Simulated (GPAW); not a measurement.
The system is GeW.

```
CELL_PARAMETERS angstrom
0.00000 2.57761 2.57761
2.57761 0.00000 2.57761
2.57761 2.57761 0.00000
ATOMIC_POSITIONS crystal
Ge 0.50000 0.50000 0.50000
W 0.00000 0.00000 0.00000
```

The cell was built by a generator and needn't be a form met in nature.

* Program: GPAW 26.7.0
* Task: relaxation of cell and atoms
* Functional: PBEsol
* Potentials or basis: PAW data sets generated in the run's folder for this functional
* Cutoff: 600 eV
* Basis: pw
* k mesh: 8 × 8 × 8
* Occupations: fermi-dirac, width 0.05 eV
* Spin: no spin polarisation

At the start: pressure -5.4 GPa; volume 17.13 Å³/atom.

Task: How do energy, volume and symmetry change on relaxing?

Result: Over 3 steps the energy falls by 9.0 meV/atom and the volume is 16.60 Å³/atom (-3.1 %); space group Fm-3m (No. 225, to 0.05 Å).

The path:
```tsv
step	energy change (eV)	largest force (eV/Å)	pressure (GPa)	volume (Å³)
1	0.0000	0.0000	-5.41	34.25
2	-0.0116	0.0000	-3.32	33.83
3	-0.0181	0.0000	0.14	33.19
```

Final structure:
```
Ge W
1.0
     0.00000    2.55076    2.55076
     2.55076    0.00000    2.55076
     2.55076    2.55076    0.00000
Ge W
1 1
Cartesian
  2.5508 2.5508 2.5508
  0.0000 0.0000 0.0000
```

Caveat: the real-space grid changes only in steps as the cell moves.

The PBEsol cell relaxation behind this (2 atoms in its input) took 35 s of wall time on one thread of Arm Neoverse V2. The host was shared with other jobs, which can slow a run.
